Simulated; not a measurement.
# SiC5: from a guess to a relaxed structure, part 2 of 2

Aim: relax a trial structure of SiC5 and see where it ends.

DFT PBE, scalar-relativistic, plane waves, PAW. Earlier steps stand in the parts before.

### 5 Coarse relaxation, continued

The end of the coarse run is made exact in the group found at a tolerance of 0.06 Å and reduced to its primitive cell.

input.yaml reads:

```yaml
crystal:
  lattice:
    - [0.0, 3.0729959823, 3.0729959823]
    - [3.0729959823, 0.0, 3.0729959823]
    - [3.0729959823, 3.0729959823, 0.0]
  atoms:
    - { symbol: Si, position: [0.0, 0.0, 0.0] }
    - { symbol: C, position: [0.75, 0.75, 0.75] }
    - { symbol: C, position: [0.3399211503, 0.3399211503, 0.980236549] }
    - { symbol: C, position: [0.3399211503, 0.980236549, 0.3399211503] }
    - { symbol: C, position: [0.980236549, 0.3399211503, 0.3399211503] }
    - { symbol: C, position: [0.3399211503, 0.3399211503, 0.3399211503] }
basis:
  ecutwfc: 420
kpoints:
  mp_grid: { grid: [6, 6, 6] }
hamiltonian:
  xc: pbe
scf:
  occupations: { method: gaussian, width: 0.1 }
  lower_state_search: "off"
output:
  forces: true
  stress: true
  eigenvalues: true
relax:
  adjacent_minimum: "off"
  f_tol: 0.04
  max_steps: 70
  cell: { stress_tol: 0.4 }
```

On the command line:

```
dft run input.yaml --threads 1 --pin off --max-ram 2560MiB --backend cpu --events-out ev --progress --plain --runs-dir out
```

The log of the run, cut to the lines that bear on the results:

```text
[...]
relax step   4: F+E_penalty+E_count = -1870.46324524 eV  Δ(F+E_penalty+E_count) = +4.575e-4 eV  max|allowed force component| = 5.334e-4 eV/Å  Δτ_max = 0.0000 Å  P = -0.022 GPa  Ω = 57.855 Å³  stress off target by 2.24e-2 GPa  SCF on the basis re-selected at this cell (its energy is not [...]
SCF converged after 7 iterations
Free energy (F): -1870.463245 eV
[...]
E sigma→0 (E₀):  -1870.448828 eV
[...]
  atoms:
    - { symbol: Si, position: [-1.1670667974248843e-17, -1.155306263852975e-17, -1.14942599706702e-17] }
    - { symbol: C, position: [0.75, 0.75, 0.75] }
    - { symbol: C, position: [0.3404306887130143, 0.3404306887130143, 0.9787079338609573] }
    - { symbol: C, position: [0.3404306887130143, 0.9787079338609573, 0.3404306887130142] }
    - { symbol: C, position: [0.9787079338609573, 0.3404306887130143, 0.3404306887130142] }
    - { symbol: C, position: [0.3404306887130143, 0.3404306887130143, 0.3404306887130143] }
```

It took 9.8 s on 1 thread of Intel Xeon at 2.70GHz, shared host; peak memory 0.35 GiB.

### 6 Spin check on a coarse mesh

input.yaml reads:

```yaml
crystal:
  lattice:
    - [0.0, 3.069749612, 3.069749612]
    - [3.069749612, 0.0, 3.069749612]
    - [3.069749612, 3.069749612, 0.0]
  atoms:
    - { symbol: Si, position: [0.0, 0.0, 0.0] }
    - { symbol: C, position: [0.25, 0.25, 0.25], spin: 1.0 }
    - { symbol: C, position: [0.6595693113, 0.6595693113, 0.6595693113], spin: 1.0 }
    - { symbol: C, position: [0.0212920661, 0.6595693113, 0.6595693113], spin: 1.0 }
    - { symbol: C, position: [0.6595693113, 0.6595693113, 0.0212920661], spin: 1.0 }
    - { symbol: C, position: [0.6595693113, 0.0212920661, 0.6595693113], spin: 1.0 }
basis:
  ecutwfc: 420
kpoints:
  mp_grid: { grid: [6, 6, 6] }
hamiltonian:
  xc: pbe
scf:
  occupations: { method: gaussian, width: 0.1 }
  lower_state_search: "off"
output:
  forces: true
  stress: true
  eigenvalues: true
  populations: true
magnetization:
  spin_polarized: true
```

On the command line:

```
dft run input.yaml --threads 1 --pin off --max-ram 2560MiB --backend cpu --events-out ev --progress --plain --runs-dir out
```

The log of the run, cut to the lines that bear on the results:

```text
[...]
SCF converged after 21 iterations
Magnetization: 0.0146 μB (12.0073 up, 11.9927 down)
Absolute magnetization: 0.0146 μB (∫|ρ↑−ρ↓|, with the PAW one-centre terms)
Spin contamination: 0.0000 ħ² per cell (⟨S²⟩ above its minimum at these occupations)
[...]
--- Löwdin populations: 6 sites ---
  site symbol       q [e]    m [muB]
     0     Si      3.1776     0.0016
     1      C      4.0769     0.0002
     2      C      4.1192     0.0032
     3      C      4.1192     0.0032
     4      C      4.1192     0.0032
     5      C      4.1192     0.0032
  spilling = 0.011197 (of n_electrons = 24.000000)
```

It took 15 s on 1 thread of Intel Xeon at 2.70GHz, shared host; peak memory 0.35 GiB.

By site:

```
atom  Löwdin electrons
 Si1              3.18
  C2              4.08
  C3              4.12
  C4              4.12
  C5              4.12
  C6              4.12
```

The Löwdin counts miss 0.27 of the 24 electrons, which the atomic orbitals do not span, so they are no charges.

The same cell is solved with trial moments on C. The largest site moment that stays is 0.00 μB and the cell's total 0.01 μB. The workflow keeps spin only above 0.25 μB on a site, so the next run goes without spin.

### 7 Full relaxation

The end of the coarse run is made exact in the group found at a tolerance of 0.06 Å and reduced to its primitive cell.

input.yaml reads:

```yaml
crystal:
  lattice:
    - [0.0, 3.069749612, 3.069749612]
    - [3.069749612, 0.0, 3.069749612]
    - [3.069749612, 3.069749612, 0.0]
  atoms:
    - { symbol: Si, position: [0.0, 0.0, 0.0] }
    - { symbol: C, position: [0.25, 0.25, 0.25] }
    - { symbol: C, position: [0.6595693113, 0.6595693113, 0.6595693113] }
    - { symbol: C, position: [0.0212920661, 0.6595693113, 0.6595693113] }
    - { symbol: C, position: [0.6595693113, 0.6595693113, 0.0212920661] }
    - { symbol: C, position: [0.6595693113, 0.0212920661, 0.6595693113] }
basis:
  ecutwfc: 420
kpoints:
  mp_grid: { grid: [10, 10, 10] }
hamiltonian:
  xc: pbe
scf:
  occupations: { method: gaussian, width: 0.1 }
output:
  forces: true
  stress: true
  eigenvalues: true
relax:
  adjacent_minimum: "off"
  f_tol: 0.01
  max_steps: 80
  cell: { stress_tol: 0.05 }
```

On the command line:

```
dft run input.yaml --threads 1 --pin off --max-ram 2560MiB --backend cpu --events-out ev --progress --plain --runs-dir out
```

The log of the run:

```text
Warning: RAYON_NUM_THREADS=1 ignored (pool sized by the plan → 1); use --threads N
[... 9 set-up lines as earlier in the session ...]
Crystal: 6 atoms, lattice volume = 57.855 Å³
Basis set: ecut = 420 eV, 1139 PW (Γ), exchange–correlation on 60×60×60 points (8 copies of the dense FFT grid, shifted against one another)
Bands: 18, of which v1, the nominal top of the filled ones, is band 12 counted from 1 (11 counted from 0)
[... 1 set-up line as earlier in the session ...]
Space group: F-43m (ITA 216), of the structure as read, at distance tolerance 3.9e-5 Å
k-points: 47 of 1000 (time reversal used)
[... 8 set-up lines as earlier in the session ...]
SCF iter   1: F=—  HF=-1870.595537 eV  |F-HF|=—  |Δ(HF+E_count)|=         —  Δρ=2.90e-2  dr2=1.07e0  ethr=1.77e-3  ⟨swp⟩=5.7  Hψ=4639  notcnv=0
preconditioner: auto → Kerker (q_TF=auto, 2.356 Å⁻¹)  [metal: Δε(μ)=0.016 eV  Ē_g=9.364 eV  σ=0.100 eV  W_gap=0.09  n_scr=14 (ndim 8)  ℏωp=23.9 eV  f_vac=0.000  D(μ)=2.59/eV (n_scr^D=14)]
SCF iter   2: F=—  HF=-1870.508334 eV  |F-HF|=—  |Δ(HF+E_count)|=   8.72e-2  Δρ=1.54e-2  dr2=3.16e-1  ethr=1.77e-3  ⟨swp⟩=1.0  Hψ=1222  notcnv=0
SCF iter   3: F=—  HF=-1870.475549 eV  |F-HF|=—  |Δ(HF+E_count)|=   3.28e-2  Δρ=2.63e-3  dr2=4.22e-3  ethr=1.32e-3  ⟨swp⟩=1.9  Hψ=927  notcnv=0
SCF iter   4: F=—  HF=-1870.475398 eV  |F-HF|=—  |Δ(HF+E_count)|=   1.51e-4  Δρ=6.70e-4  dr2=5.32e-4  ethr=1.76e-5  ⟨swp⟩=2.2  Hψ=1122  notcnv=0
SCF iter   5: F=—  HF=-1870.475378 eV  |F-HF|=—  |Δ(HF+E_count)|=   1.98e-5  Δρ=1.75e-4  dr2=2.14e-5  ethr=2.21e-6  ⟨swp⟩=1.1  Hψ=840  notcnv=0
SCF iter   6: F=—  HF=-1870.475387 eV  |F-HF|=—  |Δ(HF+E_count)|=   9.54e-6  Δρ=7.16e-5  dr2=4.81e-6  ethr=8.93e-8  ⟨swp⟩=2.3  Hψ=1309  notcnv=0  defer=35
SCF iter   7: F=-1870.475387 eV  HF=-1870.475387 eV  |F-HF|=1.60e-8  |Δ(HF+E_count)|=   1.38e-7  Δρ=6.44e-6  dr2=3.91e-8  ethr=4.17e-10  ⟨swp⟩=6.9  Hψ=4090  notcnv=0
SCF 1 converged in 7 iterations: F = -1870.475387 eV  dr2 = 3.91e-8
relax step   1: F+E_penalty+E_count = -1870.47538710 eV  Δ(F+E_penalty+E_count) = +0.000e0 eV  max|allowed force component| = 7.847e-3 eV/Å  Δτ_max = 0.0000 Å  P = +0.261 GPa  Ω = 57.855 Å³  (7 SCF iters, dr2 threshold 1.00e-7 eV, accepted)
Crystal: 6 atoms, lattice volume = 57.993 Å³
[... 2 set-up lines as earlier in the session ...]
iter 1 solved again at ethr=8.12e-8 eV; its pass at ethr=3.10e-3 eV (dr2=1.95e-5 eV) is discarded
SCF iter   1: F=—  HF=-1870.475120 eV  |F-HF|=—  |Δ(HF+E_count)|=         —  Δρ=1.27e-4  dr2=1.55e-5  ethr=8.12e-8  ⟨swp⟩=2.3  Hψ=5486  notcnv=0
preconditioner: auto → Kerker (q_TF=auto, 2.355 Å⁻¹)  [metal: Δε(μ)=0.040 eV  Ē_g=9.219 eV  σ=0.100 eV  W_gap=0.22  n_scr=14 (ndim 8)  ℏωp=23.9 eV  f_vac=0.000  D(μ)=3.20/eV (n_scr^D=26)]
SCF iter   2: F=—  HF=-1870.475119 eV  |F-HF|=—  |Δ(HF+E_count)|=   9.06e-7  Δρ=7.38e-5  dr2=5.37e-6  ethr=6.46e-8  ⟨swp⟩=1.0  Hψ=846  notcnv=0
iter 3 did not close the SCF: its close was put off for the readings that it lacked (scf_convergence_deferred on its scf_iter line)
SCF iter   3: F=-1870.475117 eV  HF=-1870.475117 eV  |F-HF|=3.82e-9  |Δ(HF+E_count)|=   1.17e-6  Δρ=1.01e-5  dr2=5.72e-8  ethr=2.24e-8  ⟨swp⟩=2.6  Hψ=1365  notcnv=0
iter 4 did not close the SCF: its close was put off for the readings that it lacked (scf_convergence_deferred on its scf_iter line)
SCF iter   4: F=-1870.475117 eV  HF=-1870.475117 eV  |F-HF|=9.33e-10  |Δ(HF+E_count)|=   1.45e-8  Δρ=2.45e-6  dr2=4.05e-9  ethr=2.38e-10  ⟨swp⟩=2.5  Hψ=1340  notcnv=0
iter 5 did not close the SCF: its close was put off for the readings that it lacked (scf_convergence_deferred on its scf_iter line)
SCF iter   5: F=-1870.475117 eV  HF=-1870.475117 eV  |F-HF|=1.18e-10  |Δ(HF+E_count)|=  5.14e-11  Δρ=5.45e-7  dr2=3.26e-10  ethr=1.69e-11  ⟨swp⟩=2.8  Hψ=1393  notcnv=0
SCF iter   6: F=-1870.475117 eV  HF=-1870.475117 eV  |F-HF|=5.46e-12  |Δ(HF+E_count)|=  1.91e-11  Δρ=1.25e-7  dr2=1.11e-11  ethr=1.36e-12  ⟨swp⟩=1.0  Hψ=2302  notcnv=0
SCF 2 converged in 6 iterations: F = -1870.475117 eV  dr2 = 1.11e-11
relax step   2: F+E_penalty+E_count = -1870.47511749 eV  Δ(F+E_penalty+E_count) = +2.696e-4 eV  max|allowed force component| = 4.998e-3 eV/Å  Δτ_max = 0.0007 Å  P = +0.063 GPa  Ω = 57.993 Å³  energy of the carried Pulay correction = -3.804e-4 eV  (6 SCF iters, dr2 threshold 1.71e-7 eV, accepted)
Crystal: 6 atoms, lattice volume = 58.020 Å³
iter 1 solved again at ethr=1.74e-8 eV; its pass at ethr=3.10e-3 eV (dr2=4.18e-6 eV) is discarded
SCF iter   1: F=—  HF=-1870.475049 eV  |F-HF|=—  |Δ(HF+E_count)|=         —  Δρ=5.60e-5  dr2=4.04e-6  ethr=1.74e-8  ⟨swp⟩=1.1  Hψ=4881  notcnv=0
preconditioner: auto → Kerker (q_TF=auto, 2.355 Å⁻¹)  [metal: Δε(μ)=0.040 eV  Ē_g=9.217 eV  σ=0.100 eV  W_gap=0.22  n_scr=14 (ndim 8)  ℏωp=23.9 eV  f_vac=0.000  D(μ)=3.20/eV (n_scr^D=26)]
SCF iter   2: F=—  HF=-1870.475050 eV  |F-HF|=—  |Δ(HF+E_count)|=   1.10e-6  Δρ=3.13e-5  dr2=1.31e-6  ethr=1.68e-8  ⟨swp⟩=1.0  Hψ=846  notcnv=0
SCF iter   3: F=—  HF=-1870.475049 eV  |F-HF|=—  |Δ(HF+E_count)|=   2.48e-7  Δρ=3.38e-6  dr2=9.99e-9  ethr=5.46e-9  ⟨swp⟩=2.0  Hψ=1294  notcnv=0
iter 4 did not close the SCF: its close was put off for the readings that it lacked (scf_convergence_deferred on its scf_iter line)
SCF iter   4: F=-1870.475049 eV  HF=-1870.475049 eV  |F-HF|=1.29e-10  |Δ(HF+E_count)|=  1.26e-10  Δρ=1.26e-6  dr2=6.03e-10  ethr=4.16e-11  ⟨swp⟩=2.2  Hψ=1345  notcnv=0
iter 5 did not close the SCF: its close was put off for the readings that it lacked (scf_convergence_deferred on its scf_iter line)
SCF iter   5: F=-1870.475049 eV  HF=-1870.475049 eV  |F-HF|=1.66e-11  |Δ(HF+E_count)|=  7.96e-12  Δρ=2.77e-7  dr2=8.06e-11  ethr=2.51e-12  ⟨swp⟩=2.2  Hψ=1414  notcnv=0
SCF iter   6: F=-1870.475049 eV  HF=-1870.475049 eV  |F-HF|=4.55e-13  |Δ(HF+E_count)|=  2.96e-12  Δρ=6.34e-8  dr2=3.38e-12  ethr=1.00e-12  ⟨swp⟩=1.6  Hψ=1918  notcnv=0
SCF 3 converged in 6 iterations: F = -1870.475049 eV  dr2 = 3.38e-12
relax step   3: F+E_penalty+E_count = -1870.47504947 eV  Δ(F+E_penalty+E_count) = +6.802e-5 eV  max|allowed force component| = 2.688e-3 eV/Å  Δτ_max = 0.0001 Å  P = +0.014 GPa  Ω = 58.020 Å³  energy of the carried Pulay correction = -4.533e-4 eV  (6 SCF iters, dr2 threshold 9.93e-9 eV, accepted)
[... 1 set-up line as earlier in the session ...]
iter 1 solved again at ethr=1.45e-7 eV; its pass at ethr=3.10e-3 eV (dr2=3.49e-5 eV) is discarded
SCF iter   1: F=—  HF=-1870.475479 eV  |F-HF|=—  |Δ(HF+E_count)|=         —  Δρ=1.35e-5  dr2=1.70e-8  ethr=1.45e-7  ⟨swp⟩=3.1  Hψ=6840  notcnv=0
eigensolver tolerance schedule: the retry pair's looser diagonalisation over-reported the residual by 2046.01 of it (diagonalisation noise at 0.11 of the residual, at the tolerance the schedule requests for it); recorded, not acted on — ethr = c·dr2/N_el stays at c = 1.0e-1
SCF iter   2: F=—  HF=-1870.475481 eV  |F-HF|=—  |Δ(HF+E_count)|=   2.34e-6  Δρ=7.24e-6  dr2=4.61e-9  ethr=7.10e-11  ⟨swp⟩=2.8  Hψ=1527  notcnv=0
iter 3 did not close the SCF: its close was put off for the readings that it lacked (scf_convergence_deferred on its scf_iter line)
SCF iter   3: F=-1870.475481 eV  HF=-1870.475481 eV  |F-HF|=1.23e-11  |Δ(HF+E_count)|=   1.09e-8  Δρ=4.51e-7  dr2=4.85e-11  ethr=1.92e-11  ⟨swp⟩=2.0  Hψ=1373  notcnv=0
iter 4 did not close the SCF: its close was put off for the readings that it lacked (scf_convergence_deferred on its scf_iter line)
SCF iter   4: F=-1870.475481 eV  HF=-1870.475481 eV  |F-HF|=2.50e-12  |Δ(HF+E_count)|=  2.84e-11  Δρ=1.43e-7  dr2=8.37e-12  ethr=1.00e-12  ⟨swp⟩=1.0  Hψ=848  notcnv=0
iter 5 did not close the SCF: its close was put off for the readings that it lacked (scf_convergence_deferred on its scf_iter line)
SCF iter   5: F=-1870.475481 eV  HF=-1870.475481 eV  |F-HF|=2.27e-13  |Δ(HF+E_count)|=  1.36e-12  Δρ=2.61e-8  dr2=2.77e-13  ethr=1.00e-12  ⟨swp⟩=1.0  Hψ=846  notcnv=0
iter 6 did not close the SCF: its close was put off for the readings that it lacked (scf_convergence_deferred on its scf_iter line)
SCF iter   6: F=-1870.475481 eV  HF=-1870.475481 eV  |F-HF|=2.27e-13  |Δ(HF+E_count)|=  4.55e-13  Δρ=9.01e-9  dr2=8.01e-14  ethr=1.00e-12  ⟨swp⟩=1.0  Hψ=846  notcnv=0
SCF iter   7: F=-1870.475481 eV  HF=-1870.475481 eV  |F-HF|=2.27e-13  |Δ(HF+E_count)|=    0.00e0  Δρ=1.51e-9  dr2=1.63e-15  ethr=1.00e-12  ⟨swp⟩=2.0  Hψ=2126  notcnv=0
SCF 4 converged in 7 iterations: F = -1870.475481 eV  dr2 = 1.63e-15
relax step   4: F+E_penalty+E_count = -1870.47548113 eV  Δ(F+E_penalty+E_count) = -4.317e-4 eV  max|allowed force component| = 2.781e-3 eV/Å  Δτ_max = 0.0000 Å  P = +0.026 GPa  Ω = 58.020 Å³  stress off target by 2.64e-2 GPa  SCF on the basis re-selected at this cell (its energy is not comparable with the rows above)  (7 SCF iters)
basis re-selected at this cell: Δ(F+E_penalty+E_count) = -4.317e-4 eV, ΔP = +0.012 GPa vs the last step (what re-selecting the basis moved, of the pressure what is left beyond the Pulay correction that the steps carried, after the strain that the cell walked since its last selection, with what the two solves' SCF thresholds leave and, on support functions, any second-order correction that the steps lacked; it is no measure of the basis error at this ecutwfc). This SCF's stress stands 2.64e-2 GPa from its target on what of the cell is left free (relax.cell.stress_tol is 5.00e-2 GPa) and its largest allowed force component is 2.78e-3 eV/Å (relax.f_tol is 1.00e-2 eV/Å): within both
SCF converged after 7 iterations
Free energy (F): -1870.475481 eV
Harris-Foulkes:  -1870.475481 eV  (|F-HF|=2.27e-13)
Internal energy: -1870.459472 eV  (E = F + TS)
E sigma→0 (E₀):  -1870.467477 eV
Entropy (-TS):   -0.016009 eV (-2.668 meV/atom)
Fermi energy:    7.563055 eV
--- Per-component energies (eV) ---
  E_band       = 24.395772
  E_kinetic    = 450.892378
  E_local      = -515.649146  (includes V_loc(G=0)·N_el)
  E_nonlocal   = 165.655997
  E_hartree    = 141.807695
  E_xc         = -287.587838
  E_vxc        = -333.801350  (∫ρ·V_xc dr)
  E_paw        = -1001.056709  (= ΣΔE_a)
  E_vpaw       = -26.317524  (= ΣTr[D̂ρ^β])
  E_aug_tail   = 0.000026  (compensation charges beyond the density's cutoff)
  E_ewald      = -824.521876
  E_smearing   = -0.016009  (= −TS)
  E_closure    = -0.000000  (closes the sum)
  Σ components = -1870.475481   (vs F -1870.475481, Δ=0.00e0)
--- Forces (eV/Å), atoms counted from 1 ---
  atom   1  Si     0.00000000     0.00000000     0.00000000
  atom   2  C      0.00000000     0.00000000     0.00000000
  atom   3  C     -0.00278136    -0.00278136    -0.00278136
  atom   4  C     -0.00278136     0.00278136     0.00278136
  atom   5  C      0.00278136     0.00278136    -0.00278136
  atom   6  C      0.00278136    -0.00278136     0.00278136
  max |Σ_I F_I| component: 2.15e-16 eV/Å
--- Stress (GPa, compression-positive) ---
        0.026380      -0.000000       0.000000
       -0.000000       0.026380       0.000000
        0.000000       0.000000       0.026380
  P = ⅓ Tr σ = 0.0264 GPa (0.264 kbar)
--- Band table (eV; the first three rows and the last of 47) ---
  k-point 0: bands = ["-12.8072", "-3.5931", "-1.3516", "-1.3516", "-1.3516", "2.6723", "4.3930", "4.3930", "4.3930", "5.2920", "5.2920", "5.9281", "6.5139", "6.5139", "6.5139", "12.7955", "12.7955", "12.7955"]
  k-point 1: bands = ["-12.7850", "-3.7516", "-1.3751", "-1.3751", "-1.2124", "2.4434", "4.1219", "4.4228", "4.4228", "5.0061", "5.0061", "6.3677", "6.9157", "7.0008", "7.0008", "12.5454", "12.6822", "12.6822"]
  k-point 2: bands = ["-12.7257", "-4.1022", "-1.4332", "-1.4332", "-0.9230", "1.8606", "4.0160", "4.0667", "4.0667", "5.1793", "5.1793", "7.0396", "7.7808", "7.8241", "7.8241", "12.0697", "12.2599", "12.2599"]
  k-point 46: bands = ["-12.4876", "-3.6666", "-3.4644", "-2.7723", "-0.6854", "2.5962", "3.3133", "4.3059", "5.7198", "6.3878", "6.8001", "7.2937", "7.5425", "9.0226", "9.0331", "11.3572", "12.4017", "12.8520"]
--- Relaxed structure (3 steps of the walk, 3 accepted, 1 SCFs on fresh bases) ---
  F+E_penalty+E_count = -1870.47548113 eV   max|allowed force component| = 2.781e-3 eV/Å   (the final SCF, on the basis selected at the relaxed cell)
  cell:  # Å, volume = 58.0195 Å³
    - [-8.534748155100114e-34, 3.0726617872893396, 3.0726617872893396]
    - [3.0726617872893396, 5.095372032895576e-35, 3.0726617872893396]
    - [3.0726617872893396, 3.0726617872893396, 6.751367943586655e-34]
  atoms:
    - { symbol: Si, position: [-2.7592900213850108e-21, 1.8395266809199774e-22, 2.7592900213849468e-21] }
    - { symbol: C, position: [0.25, 0.25, 0.25] }
    - { symbol: C, position: [0.6596362372867518, 0.6596362372867518, 0.6596362372867518] }
    - { symbol: C, position: [0.02109128813974437, 0.6596362372867518, 0.6596362372867518] }
    - { symbol: C, position: [0.6596362372867518, 0.6596362372867518, 0.02109128813974437] }
    - { symbol: C, position: [0.6596362372867518, 0.02109128813974437, 0.6596362372867518] }
```

Run time: 32 s. Hardware: 1 thread of Intel Xeon at 2.70GHz, shared host; peak memory 0.39 GiB.

Step by step:

```csv
step,E - E(step 1) (eV/cell),largest force component (eV/Å),pressure (GPa),volume (Å³)
1,0.0000,0.0078,0.26,57.85
2,0.0003,0.0050,0.06,57.99
3,0.0003,0.0027,0.01,58.02
4,-0.0001,0.0028,0.03,58.02
```

Step 1 is the start. Step 4 repeats the geometry before it on a plane-wave basis chosen anew for that cell, so its energy need not be comparable with the rows above.

Lengths and angles in the start's conventional setting:

|  | before | after | change |
| --- | --- | --- | --- |
| a (Å) | 6.139 | 6.145 | +0.1 % |
| b (Å) | 6.139 | 6.145 | +0.1 % |
| c (Å) | 6.139 | 6.145 | +0.1 % |
| volume (Å³/atom) | 9.64 | 9.67 | +0.3 % |
| shortest distance (Å) | 1.570 | 1.571 | 0.0 % |
| space group (0.01 Å) | F-43m | F-43m | same |

The run keeps the 24 symmetry operations of the start, so it could not have lowered the symmetry.

### 8 Outcome

This closing draws on all 2 parts. Changes of volume or cell count from the first structure of part 1.

| quantity | value |
| --- | --- |
| symmetry at the end (tolerance 0.05 Å) | space group F-43m (No. 216) |
| conventional cell | a = 6.145 Å, b = 6.145 Å, c = 6.145 Å, α = 90.00°, β = 90.00°, γ = 90.00° |
| volume | 9.67 Å³/atom |
| energy over the elements | +3.34 eV/atom |
| gap on the mesh | none (metal) |

What this shows: The space group F-43m (No. 216) is kept, and the volume per atom shrinks by 34.7 % from the first guess. The formation energy is positive, so the separate elements lie lower. No finished test with a distortion of lower symmetry is shown, so the end may be a saddle point. Other magnetic orders were not searched.
